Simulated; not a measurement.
# WSe2: the cost of one run

Computed with an electronic-structure code (DFT PBE+D3(BJ), scalar-relativistic, plane waves, PAW, unless a step's input says otherwise).

### 1 Starting point

It takes space group P-3m1 (No. 164, trigonal). Conventional cell: a = 3.824 Å, b = 3.824 Å, c = 32.000 Å, α = 90.00°, β = 90.00°, γ = 120.00°. W (site symmetry -3m) has 6 Se at 2.74 Å in its first shell of neighbours. Se (site symmetry 3m) has 3 W at 2.74 Å in its first shell of neighbours.

Structure file:

```cif
data_structure
_symmetry_space_group_name_H-M 'P-3m1'
_symmetry_Int_Tables_number 164
_cell_length_a 3.8240
_cell_length_b 3.8240
_cell_length_c 32.0000
_cell_angle_alpha 90.000
_cell_angle_beta 90.000
_cell_angle_gamma 120.000
_cell_volume 405.23
loop_
_atom_site_label
_atom_site_type_symbol
_atom_site_symmetry_multiplicity
_atom_site_Wyckoff_symbol
_atom_site_fract_x
_atom_site_fract_y
_atom_site_fract_z
_atom_site_occupancy
W1 W 1 b 0.00000 0.00000 0.50000 1
Se1 Se 2 d 0.33333 0.66667 0.55068 1
```

(A quick probe on a coarse mesh, which set the mesh and smearing, is not shown.)

### 3 Rough relaxation on the coarse mesh

Input file input.yaml:

```yaml
crystal:
  lattice:
    - [3.82395552, 0.0, 0.0]
    - [-1.91197776, 3.3116426233, 0.0]
    - [0.0, 0.0, 32.0]
  atoms:
    - { symbol: W, position: [0.0, 0.0, 0.5] }
    - { symbol: Se, position: [0.3333333333, 0.6666666667, 0.5506770339] }
    - { symbol: Se, position: [0.6666666667, 0.3333333333, 0.4493229661] }
  periodic: [true, true, false]
basis:
  ecutwfc: 420
kpoints:
  mp_grid: { grid: [6, 6, 1] }
hamiltonian:
  xc: pbe
  pseudopotentials: { kind: paw, paw: { folder: soft_1 } }
  dispersion: d3bj
scf:
  occupations: { method: gaussian, width: 0.1 }
output:
  forces: true
  stress: true
  eigenvalues: true
relax:
  adjacent_minimum: "off"
  f_tol: 0.05
  max_steps: 80
  cell: { stress_2d_tol: 0.02 }
```

Launch:

```
$ dft run input.yaml --threads 1 --pin off --max-ram 3072MiB --backend cpu --events-out ev --progress --plain --runs-dir out
```

Q: Estimate wall time and peak memory on 1 thread of Intel Xeon 6975P-C (Granite Rapids), shared host.

About 36 s, with a peak of 0.63 GiB.
